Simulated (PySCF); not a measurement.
# C₂H₆OSSi: runs on many settings

Which settings matter for C₂H₆OSSi (`CC(=O)[SiH2]S`)?

Programs: PySCF 2.14.0, with density-fitted response routines of our own. Each step states its level of theory. These are calculated values for one molecule in the gas phase, unless marked as measured. Atoms count from 0, in the outputs and in this text.

## Step 1: Starting geometry

11 atoms, charge 0, multiplicity 1; geometry from: GFN2-xTB.

Bonds of the start (Å): C0–C1 1.50, C1–O2 1.21, C1–Si3 1.93, Si3–S4 2.14, C0–H5 1.09, C0–H6 1.09, C0–H7 1.09, Si3–H8 1.45, Si3–H9 1.46, S4–H10 1.33.

## Step 2: Ultraviolet spectrum: PBE0/IGLO-III

The job: settings as JSON, then the geometry in Å.

```
{"job": {"kind": "uv", "xc": "PBE0", "basis": "IGLO-III", "nstates": 25, "ntriplets": 2, "tda": true}, "charge": 0, "multiplicity": 1}
C     -1.600910    -0.577190    -0.080780
C     -0.400969    -0.016644     0.624293
O     -0.228689    -0.126982     1.816932
Si     0.938486     0.890522    -0.424489
S      2.654308    -0.396326    -0.401667
H     -2.137979     0.238191    -0.561570
H     -1.267359    -1.259599    -0.860621
H     -2.258412    -1.096824     0.612829
H      0.541187     0.991506    -1.819682
H      1.260795     2.156951     0.217570
H      2.504968    -0.800936     0.851222
```

Method: TDA PBE0/IGLO-III, vertical, gas phase, core orbitals frozen in the response.

Started as:

```bash
> OMP_NUM_THREADS=1 python probes_run.py task.json out
```

This one command runs all jobs of the session in turn.

The log of the run:

```text
coarse grid: 10232 points
cycle   1  E = -842.2575728121  dE =  4.290e-01  |g| = 7.888e-01  |ddm| = 2.453e+00
cycle   2  E = -841.7606226864  dE =  4.970e-01  |g| = 1.758e+00  |ddm| = 1.978e+00
cycle   3  E = -842.3744339754  dE = -6.138e-01  |g| = 1.573e-01  |ddm| = 1.653e+00
cycle   4  E = -842.3791529311  dE = -4.719e-03  |g| = 7.733e-02  |ddm| = 1.562e-01
cycle   5  E = -842.3804675177  dE = -1.315e-03  |g| = 1.070e-02  |ddm| = 5.303e-02
cycle   6  E = -842.3804914486  dE = -2.393e-05  |g| = 4.064e-03  |ddm| = 1.054e-02
cycle   7  E = -842.3804952210  dE = -3.772e-06  |g| = 1.007e-03  |ddm| = 4.648e-03
final grid: 89528 points
cycle   8  E = -842.3874281013  dE = -5.433e-05  |g| = 1.183e-02  |ddm| = 3.837e-02
cycle   9  E = -842.3873605660  dE =  6.754e-05  |g| = 2.209e-02  |ddm| = 1.506e-02
cycle  10  E = -842.3874508001  dE = -9.023e-05  |g| = 2.904e-03  |ddm| = 1.012e-02
cycle  11  E = -842.3874522688  dE = -1.469e-06  |g| = 4.245e-04  |ddm| = 2.285e-03
cycle  12  E = -842.3874523177  dE = -4.890e-08  |g| = 9.794e-05  |ddm| = 5.127e-04
cycle  13  E = -842.3874523199  dE = -2.203e-09  |g| = 3.204e-05  |ddm| = 1.177e-04
cycle  14  E = -842.3874523202  dE = -2.506e-10  |g| = 4.565e-06  |ddm| = 2.719e-05
converged SCF energy = -842.3874523202

Static polarisability (au): isotropic 72.023, principal 62.271 70.051 83.748

Singlet excitations
state   eV       nm        f      main configurations
  1   3.4796    356.3   0.00438   H->L 0.89
  2   4.8563    255.3   0.00805   H-1->L 0.90, H->L 0.08
  3   6.0169    206.1   0.01320   H->L+1 0.84
  4   6.2497    198.4   0.01667   H->L+2 0.71, H->L+3 0.09
  5   6.4293    192.8   0.00085   H->L+3 0.80, H->L+2 0.14
  6   6.6875    185.4   0.05890   H-1->L+1 0.62, H-1->L+2 0.11, H->L+2 0.09
  7   6.8351    181.4   0.05626   H-2->L 0.69, H-1->L+1 0.09
  8   6.9660    178.0   0.07108   H-1->L+2 0.41, H->L+4 0.27, H-1->L+1 0.10
  9   7.1777    172.7   0.02086   H-1->L+3 0.80
 10   7.2399    171.3   0.01051   H->L+5 0.28, H->L+4 0.17, H-1->L+2 0.16
 11   7.3093    169.6   0.01916   H->L+5 0.51, H->L+4 0.39
 12   7.5219    164.8   0.00756   H-3->L 0.45, H->L+6 0.33, H-5->L 0.16
 13   7.6701    161.6   0.05703   H-3->L 0.42, H-4->L 0.26, H->L+6 0.19
 14   7.7561    159.9   0.16346   H-5->L 0.38, H->L+6 0.27
 15   7.9268    156.4   0.00071   H-1->L+4 0.56, H-1->L+5 0.23
 16   8.0963    153.1   0.02331   H-1->L+5 0.54, H-1->L+4 0.16, H-1->L+6 0.15
 17   8.2167    150.9   0.01967   H-1->L+6 0.65, H-2->L+1 0.10, H-1->L+5 0.09
 18   8.2622    150.1   0.00755   H-2->L+1 0.56, H->L+7 0.29
 19   8.3479    148.5   0.02130   H->L+7 0.57, H-2->L+1 0.23, H-1->L+6 0.09
 20   8.5487    145.0   0.06630   H->L+8 0.94
 21   8.6347    143.6   0.00566   H->L+9 0.88
 22   8.7627    141.5   0.01546   H-6->L 0.58, H-2->L+2 0.14
 23   8.7943    141.0   0.09724   H-4->L 0.22, H-5->L 0.19, H-6->L 0.12
 24   8.8643    139.9   0.01694   H-2->L+2 0.49, H->L+10 0.15, H-2->L+3 0.14
 25   8.8710    139.8   0.04847   H->L+10 0.61

Triplet excitations (Tamm-Dancoff, eV): 2.7654 4.6270
```

Wall time 30 s (1 thread of Intel Xeon Platinum 8375C at 2.90GHz, shared host); peak memory 0.86 GiB.

Frontier orbitals and where they lie:

```tsv
orbital	eV	atoms
HOMO−3	-10.39	Si3 30 %, H8 21 %, H9 18 %
HOMO−2	-9.36	S4 64 %, Si3 15 %, O2 8 %
HOMO−1	-7.66	S4 61 %, O2 13 %, Si3 12 %
HOMO	-6.91	O2 37 %, S4 21 %, C1 18 %
LUMO	-1.50	C1 38 %, O2 27 %, Si3 18 %
LUMO+1	0.29	Si3 38 %, H10 17 %, S4 14 %
LUMO+2	0.56	S4 15 %, H5 14 %, H10 14 %
```

With each of the 25 states as a Gaussian band of 0.4 eV half-width at 1/e, the curve within the window shown has maxima at 356 nm (ε 180), 255 nm (ε 330), 179 nm (ε 8,000), 160 nm (ε 10,000), 142 nm (ε 9,900) L/(mol cm). Beyond the last state computed it falls off for lack of states. The curve at chosen wavelengths:

nm, ε (L/mol/cm) and a bar:
```
      135       3636 ###########
      147       8012 #######################
      159      10354 ##############################
      170       7208 #####################
      182       7725 ######################
      194       3224 #########
      206       1204 ###
      218        366 #
      229        110 
      241        201 #
      253        323 #
      265        266 #
      277        130 
      288         50 
      300         25 
      312         42 
      324         85 
      336        135 
      347        168 
      359        176 
      371        157 
      383        122 
      395         85 
      406         57 
      418         34 
      430         19
```

Leading natural transition orbitals of singlet state 14: the hole lies on O2 18 %; S4 14 %; H8 14 %; the particle on C1 44 %; O2 28 %; Si3 8 %.

Leading natural transition orbitals of singlet state 1: the hole lies on O2 55 %; C1 13 %; Si3 9 %; the particle on C1 45 %; O2 29 %; Si3 6 %.

Further results of this job:

```tsv
property	computed
dipole moment (D)	2.34
polarisability (Å³)	10.67
HOMO–LUMO gap (eV)	5.41
−ε(HOMO) (eV)	6.91
```

Orbitals, density, ELF and potential are computed afterwards from the orbital file.

Frontier orbitals at PBE0/IGLO-III, with the share of their density that lies nearest to each atom:

```tsv
orbital	energy (eV)	lies on
HOMO	-6.91	O2 39 %; S4 20 %; C1 13 %
LUMO	-1.50	C1 40 %; O2 26 %; Si3 9 %
```

ELF in a plane through or near 4 of the atoms.

Ten even steps from ' ' (0.00) to '@' (1.00):
```
                                                        
                                                        
                                                        
                  ..==****==..                          
                  --##%%@@%%==                          
                ..==%%@@@@@@==      --**++..            
              ..::--++**%%##::    ==@@@@@@%%--          
              ::::  ----..==..  ..##@@@@@@%%==          
      ..::::::----::%%%%  ++++::::**@@@@@@**::          
    ..==++**++++**..==--==@@%%******++##**--..          
    ::++**####****++--==%%%%::..@@%%==%%@@@@%%--..      
    ..==++**++++==::....==**--::******@@@@@@@@##::      
      ::--==++****::    ::++##**::..--@@@@@@@@**..      
        ..--**%%%%++    ::==**++::    ++%%@@%%::        
          ::++####::    ..::----::..      ..            
            ..--::          ......                      
                                                        
                                                        
                                                        
                                                        
```
The map spans 10.1 Å across and 9.0 Å up, centred on the molecule. Atoms in the plane (x, y in Å): C1 (0.4, -0.4), Si3 (-1.1, 0.7), H5 (2.0, 0.9), H7 (2.5, -0.8).

On the surface of density 0.002 e/bohr³ the electrostatic potential runs from -1.39 V near O2 to 1.45 V near H5.

## Step 3: Excited states and response: WP04/IGLO-III

Settings changed since step 2:

```diff
@@ -1,2 +1,2 @@
-{"job": {"kind": "uv", "xc": "PBE0", "basis": "IGLO-III", "nstates": 25, "ntriplets": 2, "tda": true}, "charge": 0, "multiplicity": 1}
+{"job": {"kind": "uv", "xc": "WP04", "basis": "IGLO-III", "nstates": 25, "ntriplets": 0, "tda": false, "scf": {"guess": "sap"}}, "charge": 0, "multiplicity": 1}
 C     -1.600910    -0.577190    -0.080780
```

With the program's defaults for keys left out, this is: TDDFT WP04/IGLO-III, vertical, gas phase, core orbitals frozen in the response.

The log of the run:

```text
final grid: 89528 points
cycle   1  E = -793.4866955262  dE =  5.614e+01  |g| = 9.912e+00  |ddm| = 2.272e+01
cycle   2  E = -604.5235126835  dE =  1.890e+02  |g| = 1.783e+01  |ddm| = 2.634e+01
cycle   3  E = -824.0807339020  dE = -2.196e+02  |g| = 8.232e+00  |ddm| = 1.353e+01
cycle   4  E = -849.0906172145  dE = -2.501e+01  |g| = 3.196e+00  |ddm| = 8.925e+00
cycle   5  E = -840.0730133792  dE =  9.018e+00  |g| = 5.661e+00  |ddm| = 7.355e+00
cycle   6  E = -850.5740072004  dE = -1.050e+01  |g| = 2.574e+00  |ddm| = 3.638e+00
cycle   7  E = -853.1387834945  dE = -2.565e+00  |g| = 1.004e+00  |ddm| = 2.848e+00
cycle   8  E = -853.2682464385  dE = -1.295e-01  |g| = 9.571e-01  |ddm| = 1.303e+00
cycle   9  E = -853.4129099821  dE = -1.447e-01  |g| = 3.746e-01  |ddm| = 6.732e-01
cycle  10  E = -853.4462703460  dE = -3.336e-02  |g| = 1.123e-01  |ddm| = 3.122e-01
cycle  11  E = -853.4491184617  dE = -2.848e-03  |g| = 4.539e-02  |ddm| = 1.237e-01
cycle  12  E = -853.4496057766  dE = -4.873e-04  |g| = 1.119e-02  |ddm| = 4.100e-02
cycle  13  E = -853.4496330421  dE = -2.727e-05  |g| = 3.500e-03  |ddm| = 1.013e-02
cycle  14  E = -853.4496355891  dE = -2.547e-06  |g| = 9.849e-04  |ddm| = 2.381e-03
cycle  15  E = -853.4496358205  dE = -2.314e-07  |g| = 2.197e-04  |ddm| = 8.616e-04
cycle  16  E = -853.4496358286  dE = -8.159e-09  |g| = 1.226e-04  |ddm| = 2.604e-04
cycle  17  E = -853.4496358328  dE = -4.176e-09  |g| = 4.181e-05  |ddm| = 1.365e-04
cycle  18  E = -853.4496358332  dE = -3.772e-10  |g| = 1.040e-05  |ddm| = 3.703e-05
converged SCF energy = -853.4496358332

Static polarisability (au): isotropic 68.301, principal 58.798 66.525 79.581

Singlet excitations
state   eV       nm        f      main configurations
  1   3.5221    352.0   0.00409   H->L 0.94
  2   4.4256    280.2   0.00615   H-1->L 0.94
  3   6.0509    204.9   0.00698   H->L+1 0.85, H-2->L 0.11
  4   6.2919    197.1   0.01468   H->L+2 0.89
  5   6.4158    193.2   0.05277   H-2->L 0.79
  6   6.6301    187.0   0.05708   H-1->L+1 0.82
  7   6.6983    185.1   0.00360   H->L+3 0.96
  8   6.9349    178.8   0.03587   H-1->L+2 0.85
  9   7.2962    169.9   0.01912   H-1->L+3 0.79, H->L+4 0.16
 10   7.3401    168.9   0.00544   H-3->L 0.76, H-4->L 0.09
 11   7.3823    167.9   0.00834   H->L+4 0.49, H->L+6 0.17, H-1->L+3 0.16
 12   7.4698    166.0   0.03831   H->L+5 0.50, H->L+4 0.25, H->L+6 0.23
 13   7.5190    164.9   0.00343   H-5->L 0.66, H-4->L 0.21
 14   7.6716    161.6   0.12734   H->L+6 0.47, H->L+5 0.29, H-5->L 0.13
 15   7.9678    155.6   0.00458   H-1->L+4 0.60, H-1->L+5 0.21
 16   8.0830    153.4   0.02827   H-1->L+5 0.58, H-1->L+4 0.17, H-1->L+6 0.14
 17   8.1676    151.8   0.00685   H-1->L+6 0.71, H-1->L+4 0.12
 18   8.3164    149.1   0.00996   H-2->L+1 0.86
 19   8.4382    146.9   0.01628   H-6->L 0.86
 20   8.4970    145.9   0.09738   H-4->L 0.35, H-3->L 0.10, H->L+7 0.08
 21   8.6477    143.4   0.02468   H->L+7 0.85
 22   8.9298    138.8   0.01669   H->L+8 0.92
 23   8.9961    137.8   0.07274   H-2->L+2 0.55, H-2->L+3 0.23
 24   9.0139    137.5   0.02680   H->L+9 0.57, H-7->L 0.28
 25   9.0428    137.1   0.01651   H-7->L 0.63, H->L+9 0.29
```

Wall time 40 s (1 thread of Intel Xeon Platinum 8375C at 2.90GHz, shared host); peak memory 1.1 GiB.

Key values: HOMO -8.05 eV, LUMO -3.64 eV; lowest singlet 3.52 eV.

## Step 4: J couplings: PBE0/def2-SVP

Settings changed since step 3:

```diff
@@ -1,2 +1,2 @@
-{"job": {"kind": "uv", "xc": "WP04", "basis": "IGLO-III", "nstates": 25, "ntriplets": 0, "tda": false, "scf": {"guess": "sap"}}, "charge": 0, "multiplicity": 1}
+{"job": {"kind": "j", "xc": "PBE0", "basis": "def2-SVP"}, "charge": 0, "multiplicity": 1}
 C     -1.600910    -0.577190    -0.080780
```

Level: PBE0/def2-SVP indirect spin-spin coupling, non-relativistic, gas phase.

The log of the run:

```text
coarse grid: 10232 points
cycle   1  E = -841.7486233769  dE =  4.532e-01  |g| = 7.543e-01  |ddm| = 3.329e+00
cycle   2  E = -841.2736832059  dE =  4.749e-01  |g| = 1.688e+00  |ddm| = 2.620e+00
cycle   3  E = -841.8685173112  dE = -5.948e-01  |g| = 1.305e-01  |ddm| = 2.016e+00
cycle   4  E = -841.8722680270  dE = -3.751e-03  |g| = 6.119e-02  |ddm| = 2.099e-01
cycle   5  E = -841.8731963569  dE = -9.283e-04  |g| = 9.446e-03  |ddm| = 7.018e-02
cycle   6  E = -841.8732191831  dE = -2.283e-05  |g| = 3.035e-03  |ddm| = 1.331e-02
cycle   7  E = -841.8732213657  dE = -2.183e-06  |g| = 7.615e-04  |ddm| = 4.746e-03
final grid: 89528 points
cycle   8  E = -841.9711742227  dE = -2.133e-06  |g| = 1.086e-02  |ddm| = 2.442e-02
cycle   9  E = -841.9711037095  dE =  7.051e-05  |g| = 2.166e-02  |ddm| = 2.646e-02
cycle  10  E = -841.9711984095  dE = -9.470e-05  |g| = 1.805e-03  |ddm| = 1.816e-02
cycle  11  E = -841.9711992146  dE = -8.051e-07  |g| = 1.294e-04  |ddm| = 2.248e-03
cycle  12  E = -841.9711992196  dE = -4.948e-09  |g| = 3.422e-05  |ddm| = 2.066e-04
cycle  13  E = -841.9711992199  dE = -3.286e-10  |g| = 1.185e-05  |ddm| = 6.366e-05
converged SCF energy = -841.9711992199

Indirect spin-spin couplings (Hz)
  i      j    bonds     total        FC       PSO       DSO        SD
  0 C    1 C    1     87.830    89.652    -2.076     0.253         -
  0 C    2 O    2     -4.966    -7.387     2.382     0.039         -
  0 C    3 Si   2    -34.702   -34.681    -0.113    -0.000     0.092
  0 C    4 S    3     -0.017     0.006    -0.013    -0.010         -
  0 C    5 H    1    162.746   161.033     0.998     0.715         -
  0 C    6 H    1    163.343   161.657     0.966     0.721         -
  0 C    7 H    1    175.869   174.449     0.722     0.697         -
  0 C    8 H    3     -1.378    -1.480     0.020     0.082         -
  0 C    9 H    3      3.062     3.214     0.157    -0.308         -
  0 C   10 H    4      0.350     0.354     0.083    -0.087         -
  1 C    2 O    1     19.232    -3.104    22.420    -0.083         -
  1 C    3 Si   1    -85.309   -83.687     0.255    -0.141    -1.736
  1 C    4 S    2      0.215     0.467    -0.255     0.004         -
  1 C    5 H    2     -9.590    -9.474    -0.184     0.069         -
  1 C    6 H    2     -9.758    -9.625    -0.211     0.078         -
  1 C    7 H    2     -8.845    -8.478    -0.302    -0.066         -
  1 C    8 H    2      7.129     7.325    -0.151    -0.045         -
  1 C    9 H    2      7.692     7.785    -0.045    -0.048         -
  1 C   10 H    3      3.634     3.486    -0.150     0.297         -
  2 O    3 Si   2     12.245     8.876     1.820    -0.013     1.562
  2 O    5 H    3     -5.913    -6.627     0.462     0.252         -
  2 O    6 H    3     -5.971    -6.733     0.508     0.254         -
  2 O    7 H    3     -2.571    -3.349     0.754     0.024         -
  2 O    8 H    3     -2.621    -3.018     0.126     0.270         -
  2 O    9 H    3     -0.601    -0.527    -0.106     0.033         -
  2 O   10 H    4     -0.248    -0.035    -0.019    -0.195         -
  3 Si   4 S    1     11.789    11.220     2.207    -0.013    -1.625
  3 Si   5 H    3      0.718     0.720    -0.061    -0.026     0.085
  3 Si   6 H    3      0.390     0.424    -0.082    -0.043     0.090
  3 Si   7 H    3     -6.990    -6.896    -0.229     0.262    -0.126
  3 Si   8 H    1   -187.512  -187.745     0.799    -0.313    -0.253
  3 Si   9 H    1   -202.324  -202.648     0.927    -0.306    -0.297
  3 Si  10 H    2      4.286     4.016     0.261     0.051    -0.043
  4 S    8 H    2      6.413     6.419     0.047    -0.052         -
  4 S    9 H    2      2.506     2.511     0.065    -0.070         -
  4 S   10 H    1     24.663    20.260     4.311     0.092         -
  5 H    6 H    2    -17.308   -17.085     2.182    -2.406         -
  5 H    7 H    2    -12.559   -12.120     2.212    -2.651         -
  5 H    8 H    4      0.909     0.391    -0.333     0.852         -
  5 H    9 H    4     -0.698    -0.304     0.202    -0.597         -
  5 H   10 H    5     -0.511    -0.124     0.570    -0.956         -
  6 H    7 H    2    -12.501   -12.075     2.202    -2.628         -
  6 H    8 H    4      0.620     0.091    -0.347     0.876         -
  6 H    9 H    4     -0.516     0.417     0.604    -1.537         -
  7 H    9 H    4      1.054     1.648     0.755    -1.349         -
  8 H    9 H    2      8.307    10.107     0.552    -2.352         -
  8 H   10 H    3      6.175     7.966     0.656    -2.448         -
  9 H   10 H    3     -1.022    -0.627     0.187    -0.582         -
```

Wall time 7.5 s (1 thread of Intel Xeon Platinum 8375C at 2.90GHz, shared host).

The basis is not made for couplings: without tight functions at the nuclei these values are rough.

Couplings of 1 Hz or more over one to four bonds, nine at most for each number, with means over like pairs (isotopes 13C, 1H, 17O, 33S, 29Si):

```tsv
pair	bonds	J (Hz)	Fermi contact (Hz)	dihedral (°)
Si3–H8	1	-194.9	-195.2	–
C0–H5	1	167.3	165.7	–
C0–C1	1	87.8	89.7	–
C1–Si3	1	-85.3	-83.7	–
S4–H10	1	24.7	20.3	–
C1–O2	1	19.2	-3.1	–
Si3–S4	1	11.8	11.2	–
C0–Si3	2	-34.7	-34.7	–
H5–H6	2	-14.1	-13.8	–
O2–Si3	2	12.2	8.9	–
C1–H5	2	-9.4	-9.2	–
H8–H9	2	8.3	10.1	–
C1–H8	2	7.4	7.6	–
C0–O2	2	-5.0	-7.4	–
S4–H8	2	4.5	4.5	–
Si3–H10	2	4.3	4.0	–
O2–H5	3	-4.8	-5.6	–
C1–H10	3	3.6	3.5	-37
H8–H10	3	2.6	3.7	–
Si3–H5	3	-2.0	-1.9	–
O2–H8	3	-1.6	-1.8	–
```

Means hide unlike values in this fixed geometry: H8–H10 from -1.0 to 6.2 Hz; Si3–H5 from -7.0 to 0.7 Hz. They hold only if the pairs exchange fast.

The spin-dipole term was solved for some atoms only; pairs without it lack that part.

The response was solved for the nuclei of C, H, Si alone, so couplings that need other nuclei can be missing.

Quadrupole couplings from the field gradients of the same density:

```tsv
atom	isotope	eQq/h (MHz)	η
S4	33S	31.1	0.71
O2	17O	11.6	0.51
```

(Continued in part 2 of 2.)
